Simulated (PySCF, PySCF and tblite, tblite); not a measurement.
# C6H12O: conformers and averaged spectra

Which conformers does C6H12O (`CC1CCOCC1`) populate, and what do their averaged NMR parameters look like?

Programs: PySCF 2.14.0 with density-fitted response routines of our own, and tblite 0.8.0. All values are computed, except where a source is named. Atoms count from 0 throughout.

### Step 1. The starting structure

19 atoms, charge 0, multiplicity 1; geometry from: MMFF94s geometry.

Bonds of the start (Å): C0–C1 1.51, C0–H7 1.10, C0–H8 1.10, C0–H9 1.10, C1–C2 1.55, C1–C6 1.53, C1–H10 1.09, C2–C3 1.52, C2–H11 1.10, C2–H12 1.11, C3–H13 1.11, C3–H14 1.09, C3–O4 1.42, C5–C6 1.52, C5–H15 1.08, C5–H16 1.10, C6–H17 1.09, C6–H18 1.11, O4–C5 1.44.

### Step 2. GFN2-xTB relaxation, conformer 1

What the job is given:

```
{"job": {"xc": "GFN2-xTB", "basis": "xTB", "kind": "relax"}, "charge": 0, "multiplicity": 1}
C     -2.171300    -0.206800    -0.052600
C     -0.687700    -0.162800    -0.355500
C      0.092500    -1.138000     0.567400
C      1.585200    -0.990700     0.341600
O      2.005600     0.347700     0.566300
C      1.386700     1.252600    -0.361200
C     -0.121700     1.253700    -0.190500
H     -2.386000     0.106700     0.982600
H     -2.718300     0.465600    -0.722200
H     -2.582300    -1.215200    -0.189100
H     -0.537000    -0.484200    -1.389000
H     -0.233400    -2.170800     0.379100
H     -0.153400    -0.901900     1.621700
H      2.126300    -1.630200     1.063200
H      1.873100    -1.311000    -0.655000
H      1.674900     0.986200    -1.370200
H      1.788200     2.257000    -0.153400
H     -0.584400     1.924400    -0.912600
H     -0.366900     1.627100     0.822000
```

On the command line:

```bash
$ OMP_NUM_THREADS=1 python ens_run.py task.json out
```

This one command runs the whole study; its stages follow in the order run.

Output:

```text
step      E/eV     max force
  0    -627.03731    0.955
  1    -627.08175    0.272
  2    -627.08869    0.255
  3    -627.09703    0.192
  4    -627.10204    0.159
  5    -627.10541    0.118
  6    -627.10677    0.068
  7    -627.10742    0.049
  8    -627.10780    0.045
  9    -627.10809    0.032
 10    -627.10809    0.032
 11    -627.10821    0.027
 12    -627.10844    0.024
 13    -627.10853    0.028
 14    -627.10879    0.035
 15    -627.10895    0.034
 16    -627.10911    0.026
 17    -627.10924    0.023
 18    -627.10940    0.031
 19    -627.10958    0.037
 20    -627.10979    0.039
 21    -627.11003    0.034
 22    -627.11026    0.032
 23    -627.11046    0.027
 24    -627.11062    0.028
 25    -627.11078    0.035
 26    -627.11097    0.033
 27    -627.11114    0.034
 28    -627.11125    0.023
 29    -627.11131    0.017
 30    -627.11135    0.013
 31    -627.11138    0.015
 32    -627.11142    0.015
 33    -627.11146    0.012
 34    -627.11149    0.011
 35    -627.11151    0.009
 36    -627.11152    0.009
 37    -627.11153    0.008
 38    -627.11154    0.008
 39    -627.11155    0.006
 40    -627.11155    0.003
```

The energy fell by 0.074 eV, and the atoms moved 0.05 Å (root mean square).

GFN2-xTB relaxation, conformer 2:

What the job is given:

```
{"job": {"xc": "GFN2-xTB", "basis": "xTB", "kind": "relax"}, "charge": 0, "multiplicity": 1}
C      1.571000    -0.056400     0.979300
C      0.915000    -0.041700    -0.419000
C      0.132500     1.237800    -0.653100
C     -1.213200     1.247100     0.070100
O     -1.975800     0.080100    -0.251400
C     -1.320300    -1.127900     0.111200
C      0.014900    -1.263700    -0.622900
H      2.163200    -0.957400     1.127900
H      2.238700     0.800700     1.098400
H      0.816800    -0.010500     1.787700
H      1.734000    -0.094400    -1.142300
H     -0.080800     1.309000    -1.731800
H      0.703800     2.126200    -0.368900
H     -1.075700     1.286200     1.162500
H     -1.799500     2.126200    -0.214100
H     -1.976100    -1.958500    -0.143200
H     -1.184900    -1.150400     1.204800
H     -0.194100    -1.357300    -1.693900
H      0.520800    -2.185900    -0.308800
```

Output:

```text
step      E/eV     max force
  0    -626.97456    1.079
  1    -627.00694    0.368
  2    -627.01544    0.301
  3    -627.02382    0.238
  4    -627.02923    0.225
  5    -627.03252    0.099
  6    -627.03369    0.067
  7    -627.03427    0.044
  8    -627.03461    0.039
  9    -627.03461    0.039
 10    -627.03473    0.025
 11    -627.03488    0.022
 12    -627.03496    0.030
 13    -627.03514    0.030
 14    -627.03525    0.025
 15    -627.03532    0.020
 16    -627.03537    0.017
 17    -627.03544    0.020
 18    -627.03551    0.017
 19    -627.03557    0.019
 20    -627.03562    0.022
 21    -627.03568    0.021
 22    -627.03575    0.024
 23    -627.03583    0.026
 24    -627.03590    0.020
 25    -627.03596    0.021
 26    -627.03602    0.018
 27    -627.03606    0.016
 28    -627.03608    0.013
 29    -627.03610    0.013
 30    -627.03611    0.015
 31    -627.03613    0.017
 32    -627.03614    0.014
 33    -627.03615    0.008
 34    -627.03617    0.008
 35    -627.03618    0.009
 36    -627.03618    0.009
 37    -627.03619    0.006
 38    -627.03620    0.008
 39    -627.03621    0.005
 40    -627.03621    0.004
```

Gain 0.062 eV; displacement 0.03 Å root mean square.

### Step 3. DFT optimisation, start 1: PBE0-D3(BJ)/def2-SVP

What the job is given:

```
{"job": {"kind": "geom", "xc": "PBE0", "basis": "def2-SVP", "d3": "d3bj", "grid": 1, "maxiter": 40}, "charge": 0, "multiplicity": 1}
C     -2.187076    -0.214442    -0.079816
C     -0.685970    -0.167007    -0.344655
C      0.076657    -1.110651     0.588319
C      1.580573    -0.980456     0.343518
O      2.032355     0.341601     0.523201
C      1.388378     1.236150    -0.353904
C     -0.127575     1.245025    -0.152463
H     -2.403506     0.088880     0.942327
H     -2.714613     0.455158    -0.755332
H     -2.567988    -1.222629    -0.226479
H     -0.501262    -0.476776    -1.380858
H     -0.230005    -2.145015     0.425943
H     -0.138038    -0.844268     1.625168
H      2.147074    -1.586124     1.054249
H      1.817158    -1.318223    -0.679099
H      1.618970     0.964123    -1.397288
H      1.817534     2.218101    -0.142886
H     -0.584135     1.940239    -0.858557
H     -0.348335     1.585564     0.861151
```

Output:

```text
step      E/eV     max force
  0     -8449.35656   0.9374
  1     -8449.40002   0.1835
  2     -8449.40116   0.0081
```

Wall time 34 s (1 thread of Arm Neoverse V1, shared host); peak memory 0.65 GiB.

The energy fell by 0.045 eV, and the atoms moved 0.02 Å (root mean square).

### Step 4. DFT optimisation, start 2: PBE0-D3(BJ)/def2-SVP

What the job is given:

```
{"job": {"kind": "geom", "xc": "PBE0", "basis": "def2-SVP", "d3": "d3bj", "grid": 1, "maxiter": 40}, "charge": 0, "multiplicity": 1}
C      1.553013    -0.052249     0.993273
C      0.931507    -0.046696    -0.402455
C      0.125511     1.230117    -0.675098
C     -1.204987     1.220949     0.079047
O     -1.978950     0.083900    -0.227193
C     -1.307173    -1.106516     0.115255
C      0.016331    -1.255760    -0.636464
H      2.137340    -0.958313     1.139319
H      2.214011     0.803711     1.112114
H      0.796433    -0.007285     1.771363
H      1.753306    -0.094110    -1.127430
H     -0.087977     1.291130    -1.744368
H      0.698677     2.112776    -0.387702
H     -1.026739     1.269499     1.164507
H     -1.814748     2.079837    -0.210538
H     -1.990113    -1.917293    -0.148379
H     -1.132436    -1.137132     1.201982
H     -0.202821    -1.331264    -1.703679
H      0.510010    -2.176052    -0.321017
```

Output:

```text
step      E/eV     max force
  0     -8449.28602   0.6790
  1     -8449.32016   0.1113
  2     -8449.32075   0.0075
```

It took 34 s on 1 thread of Arm Neoverse V1, shared host; peak memory 0.66 GiB.

Relaxing gained 0.035 eV and moved the atoms by 0.02 Å on average (rms).

### Step 5. Shieldings, conformer 1: PBE0/pcSseg-1

What the job is given:

```
{"job": {"xc": "PBE0", "basis": "pcSseg-1", "kind": "nmr", "pop": true}, "charge": 0, "multiplicity": 1}
C     -2.189371    -0.211537    -0.071632
C     -0.692400    -0.163584    -0.329918
C      0.087272    -1.118036     0.574201
C      1.585093    -0.977447     0.351222
O      2.019854     0.343959     0.533629
C      1.392520     1.238833    -0.346144
C     -0.117951     1.243691    -0.168653
H     -2.418298     0.094648     0.962700
H     -2.735213     0.465012    -0.748025
H     -2.589512    -1.227684    -0.214739
H     -0.510581    -0.476962    -1.376968
H     -0.222352    -2.162455     0.400090
H     -0.139302    -0.884633     1.629738
H      2.152845    -1.598229     1.060577
H      1.841931    -1.324239    -0.673315
H      1.641610     0.976557    -1.397411
H      1.820114     2.232611    -0.145024
H     -0.579175     1.939377    -0.889978
H     -0.356887     1.619369     0.842189
```

Output:

```text
coarse grid: 15048 points
cycle   1  E = -310.5509483100  dE =  7.806e-01  |g| = 5.876e-01  |ddm| = 3.686e+00
cycle   2  E = -310.4960503438  dE =  5.490e-02  |g| = 8.113e-01  |ddm| = 1.302e+00
cycle   3  E = -310.6234388132  dE = -1.274e-01  |g| = 8.585e-02  |ddm| = 8.411e-01
cycle   4  E = -310.6246079516  dE = -1.169e-03  |g| = 3.461e-02  |ddm| = 8.266e-02
cycle   5  E = -310.6248736373  dE = -2.657e-04  |g| = 7.309e-03  |ddm| = 3.463e-02
cycle   6  E = -310.6248842078  dE = -1.057e-05  |g| = 2.025e-03  |ddm| = 8.419e-03
cycle   7  E = -310.6248851398  dE = -9.320e-07  |g| = 2.890e-04  |ddm| = 1.683e-03
final grid: 142920 points
cycle   8  E = -310.6796523648  dE = -4.475e-05  |g| = 1.205e-02  |ddm| = 3.426e-02
cycle   9  E = -310.6796252903  dE =  2.707e-05  |g| = 1.704e-02  |ddm| = 2.063e-02
cycle  10  E = -310.6796824089  dE = -5.712e-05  |g| = 1.355e-03  |ddm| = 1.264e-02
cycle  11  E = -310.6796827958  dE = -3.869e-07  |g| = 2.348e-04  |ddm| = 1.454e-03
cycle  12  E = -310.6796828065  dE = -1.070e-08  |g| = 6.502e-05  |ddm| = 2.830e-04
cycle  13  E = -310.6796828073  dE = -7.944e-10  |g| = 2.621e-05  |ddm| = 7.726e-05
converged SCF energy = -310.6796828073

GIAO shielding tensors (ppm)
atom      isotropic    diamagn.    paramagn.     s11        s22        s33       span
  0 C      159.924     245.284     -85.360    143.686    149.567    186.518     42.833
  1 C      152.499     247.142     -94.642    145.618    146.135    165.746     20.128
  2 C      147.671     249.367    -101.696    137.910    146.681    158.422     20.512
  3 C      115.181     244.008    -128.827     91.167    100.565    153.810     62.643
  4 O      286.599     394.793    -108.194    227.638    295.780    336.378    108.740
  5 C      115.176     244.004    -128.827     91.167    100.571    153.791     62.624
  6 C      147.636     249.383    -101.746    137.869    146.643    158.397     20.528
  7 H       30.573      29.582       0.991     26.903     28.615     36.201      9.299
  8 H       30.208      28.988       1.220     26.028     27.666     36.930     10.901
  9 H       30.208      28.986       1.222     26.027     27.663     36.933     10.905
 10 H       30.159      32.862      -2.703     26.438     29.249     34.789      8.352
 11 H       30.153      31.388      -1.234     26.124     28.508     35.828      9.704
 12 H       30.244      31.623      -1.379     26.668     29.129     34.935      8.267
 13 H       27.391      28.192      -0.800     22.732     26.482     32.960     10.227
 14 H       28.088      29.607      -1.520     23.190     27.662     33.411     10.221
 15 H       28.087      29.606      -1.519     23.192     27.661     33.409     10.217
 16 H       27.391      28.191      -0.800     22.733     26.481     32.960     10.226
 17 H       30.154      31.393      -1.239     26.124     28.513     35.824      9.700
 18 H       30.244      31.626      -1.382     26.669     29.131     34.930      8.261
```

It took 24 s on 1 thread of Arm Neoverse V1, shared host; peak memory 1.1 GiB.

Key values: HOMO -7.18 eV, LUMO 1.51 eV; dipole 1.44 D.

### Step 6. Single-point energy, conformer 1: PBE0/def2-TZVP

The job, as its differences from that of step 5:

```diff
@@ -1,2 +1,2 @@
-{"job": {"xc": "PBE0", "basis": "pcSseg-1", "kind": "nmr", "pop": true}, "charge": 0, "multiplicity": 1}
+{"job": {"xc": "PBE0", "basis": "def2-TZVP", "kind": "sp"}, "charge": 0, "multiplicity": 1}
 C     -2.189371    -0.211537    -0.071632
```

Output:

```text
coarse grid: 15048 points
cycle   1  E = -310.7633167522  dE =  7.683e-01  |g| = 6.130e-01  |ddm| = 3.007e+00
cycle   2  E = -310.6895805869  dE =  7.374e-02  |g| = 8.845e-01  |ddm| = 1.838e+00
cycle   3  E = -310.8413136200  dE = -1.517e-01  |g| = 9.788e-02  |ddm| = 1.346e+00
cycle   4  E = -310.8428149290  dE = -1.501e-03  |g| = 4.113e-02  |ddm| = 9.884e-02
cycle   5  E = -310.8431805374  dE = -3.656e-04  |g| = 9.483e-03  |ddm| = 4.182e-02
cycle   6  E = -310.8431989708  dE = -1.843e-05  |g| = 2.376e-03  |ddm| = 1.061e-02
cycle   7  E = -310.8432002276  dE = -1.257e-06  |g| = 4.471e-04  |ddm| = 1.834e-03
final grid: 142920 points
cycle   8  E = -310.8301588214  dE = -1.054e-04  |g| = 1.164e-02  |ddm| = 1.250e-01
cycle   9  E = -310.8301341786  dE =  2.464e-05  |g| = 1.630e-02  |ddm| = 2.009e-02
cycle  10  E = -310.8301857680  dE = -5.159e-05  |g| = 1.537e-03  |ddm| = 1.230e-02
cycle  11  E = -310.8301862158  dE = -4.478e-07  |g| = 3.883e-04  |ddm| = 2.036e-03
cycle  12  E = -310.8301862479  dE = -3.215e-08  |g| = 9.887e-05  |ddm| = 5.813e-04
cycle  13  E = -310.8301862498  dE = -1.919e-09  |g| = 3.407e-05  |ddm| = 1.345e-04
cycle  14  E = -310.8301862501  dE = -2.581e-10  |g| = 3.994e-06  |ddm| = 3.238e-05
converged SCF energy = -310.8301862501
```

It took 25 s on 1 thread of Arm Neoverse V1, shared host; peak memory 1.1 GiB.

This run: HOMO -7.19 eV, LUMO 1.24 eV; dipole 1.37 D.

### Step 7. Shieldings, conformer 2: PBE0/pcSseg-1

What the job is given:

```
{"job": {"xc": "PBE0", "basis": "pcSseg-1", "kind": "nmr", "pop": false}, "charge": 0, "multiplicity": 1}
C      1.562658    -0.052764     0.989304
C      0.927009    -0.046415    -0.398142
C      0.120004     1.229769    -0.669724
C     -1.209377     1.222893     0.070955
O     -1.970281     0.083645    -0.236156
C     -1.311981    -1.108103     0.106965
C      0.010944    -1.255060    -0.630772
H      2.158482    -0.965820     1.144940
H      2.233252     0.811169     1.118978
H      0.814780    -0.009618     1.796187
H      1.747714    -0.093889    -1.134281
H     -0.090441     1.302333    -1.750120
H      0.699798     2.126130    -0.392189
H     -1.042531     1.285058     1.167229
H     -1.818099     2.094688    -0.212442
H     -1.995277    -1.931277    -0.150664
H     -1.150358    -1.150836     1.204906
H     -0.206003    -1.343042    -1.708698
H      0.509902    -2.189614    -0.323741
```

Output:

```text
coarse grid: 15048 points
cycle   1  E = -310.5477755629  dE =  7.710e-01  |g| = 5.874e-01  |ddm| = 3.673e+00
cycle   2  E = -310.4944550286  dE =  5.332e-02  |g| = 8.063e-01  |ddm| = 1.305e+00
cycle   3  E = -310.6201398962  dE = -1.257e-01  |g| = 8.511e-02  |ddm| = 8.450e-01
cycle   4  E = -310.6212734643  dE = -1.134e-03  |g| = 3.454e-02  |ddm| = 8.110e-02
cycle   5  E = -310.6215351262  dE = -2.617e-04  |g| = 7.689e-03  |ddm| = 3.407e-02
cycle   6  E = -310.6215466091  dE = -1.148e-05  |g| = 2.066e-03  |ddm| = 8.557e-03
cycle   7  E = -310.6215475920  dE = -9.829e-07  |g| = 2.683e-04  |ddm| = 1.755e-03
final grid: 142920 points
cycle   8  E = -310.6761562670  dE = -5.561e-05  |g| = 1.217e-02  |ddm| = 3.512e-02
cycle   9  E = -310.6761280100  dE =  2.826e-05  |g| = 1.732e-02  |ddm| = 2.052e-02
cycle  10  E = -310.6761868092  dE = -5.880e-05  |g| = 1.305e-03  |ddm| = 1.265e-02
cycle  11  E = -310.6761871567  dE = -3.475e-07  |g| = 3.276e-04  |ddm| = 1.531e-03
cycle  12  E = -310.6761871781  dE = -2.140e-08  |g| = 7.279e-05  |ddm| = 3.680e-04
cycle  13  E = -310.6761871792  dE = -1.058e-09  |g| = 2.288e-05  |ddm| = 9.526e-05
cycle  14  E = -310.6761871793  dE = -1.173e-10  |g| = 4.409e-06  |ddm| = 1.930e-05
converged SCF energy = -310.6761871793

GIAO shielding tensors (ppm)
atom      isotropic    diamagn.    paramagn.     s11        s22        s33       span
  0 C      166.570     247.301     -80.731    142.099    172.560    185.051     42.952
  1 C      157.780     245.374     -87.593    154.028    154.499    164.814     10.787
  2 C      150.621     248.361     -97.740    142.823    151.230    157.811     14.988
  3 C      121.091     244.540    -123.449     94.463    101.965    166.843     72.380
  4 O      286.422     394.602    -108.180    227.423    295.219    336.622    109.198
  5 C      121.088     244.526    -123.437     94.461    101.940    166.864     72.403
  6 C      150.655     248.368     -97.713    142.879    151.265    157.820     14.941
  7 H       30.472      29.614       0.857     26.135     27.955     37.325     11.191
  8 H       30.475      29.617       0.857     26.136     27.963     37.325     11.189
  9 H       29.604      30.506      -0.902     25.246     29.589     33.977      8.731
 10 H       29.530      31.657      -2.127     25.374     27.016     36.200     10.826
 11 H       29.451      30.702      -1.251     25.728     27.284     35.340      9.611
 12 H       30.354      30.921      -0.566     26.351     28.603     36.109      9.758
 13 H       27.791      29.884      -2.093     23.732     27.531     32.110      8.378
 14 H       27.700      28.288      -0.588     23.016     26.567     33.517     10.501
 15 H       27.699      28.287      -0.588     23.014     26.568     33.515     10.501
 16 H       27.790      29.882      -2.092     23.727     27.531     32.112      8.385
 17 H       29.452      30.703      -1.252     25.726     27.286     35.343      9.617
 18 H       30.356      30.921      -0.566     26.353     28.604     36.110      9.757
```

Wall time 23 s (1 thread of Arm Neoverse V1, shared host); peak memory 1 GiB.

Key values: HOMO -7.07 eV, LUMO 1.30 eV; dipole 1.47 D.

### Step 8. Single-point energy, conformer 2: PBE0/def2-TZVP

The job, as its differences from that of step 7:

```diff
@@ -1,2 +1,2 @@
-{"job": {"xc": "PBE0", "basis": "pcSseg-1", "kind": "nmr", "pop": false}, "charge": 0, "multiplicity": 1}
+{"job": {"xc": "PBE0", "basis": "def2-TZVP", "kind": "sp"}, "charge": 0, "multiplicity": 1}
 C      1.562658    -0.052764     0.989304
```

Output:

```text
coarse grid: 15048 points
cycle   1  E = -310.7600393878  dE =  7.587e-01  |g| = 6.130e-01  |ddm| = 3.000e+00
cycle   2  E = -310.6882752047  dE =  7.176e-02  |g| = 8.790e-01  |ddm| = 1.784e+00
cycle   3  E = -310.8379830005  dE = -1.497e-01  |g| = 9.656e-02  |ddm| = 1.314e+00
cycle   4  E = -310.8394260612  dE = -1.443e-03  |g| = 4.086e-02  |ddm| = 9.661e-02
cycle   5  E = -310.8397821373  dE = -3.561e-04  |g| = 1.001e-02  |ddm| = 3.892e-02
cycle   6  E = -310.8398021631  dE = -2.003e-05  |g| = 2.504e-03  |ddm| = 1.085e-02
cycle   7  E = -310.8398035950  dE = -1.432e-06  |g| = 4.188e-04  |ddm| = 2.099e-03
final grid: 142920 points
cycle   8  E = -310.8263273249  dE = -1.275e-04  |g| = 1.195e-02  |ddm| = 1.519e-01
cycle   9  E = -310.8263011175  dE =  2.621e-05  |g| = 1.681e-02  |ddm| = 2.224e-02
cycle  10  E = -310.8263558234  dE = -5.471e-05  |g| = 1.533e-03  |ddm| = 1.167e-02
cycle  11  E = -310.8263562586  dE = -4.352e-07  |g| = 4.729e-04  |ddm| = 2.157e-03
cycle  12  E = -310.8263563045  dE = -4.591e-08  |g| = 1.311e-04  |ddm| = 7.629e-04
cycle  13  E = -310.8263563081  dE = -3.621e-09  |g| = 3.090e-05  |ddm| = 1.681e-04
cycle  14  E = -310.8263563083  dE = -2.062e-10  |g| = 6.875e-06  |ddm| = 3.646e-05
converged SCF energy = -310.8263563083
```

It took 26 s on 1 thread of Arm Neoverse V1, shared host; peak memory 1.1 GiB.

This run: HOMO -7.08 eV, LUMO 1.06 eV; dipole 1.41 D.

[end of part 1 of 2]
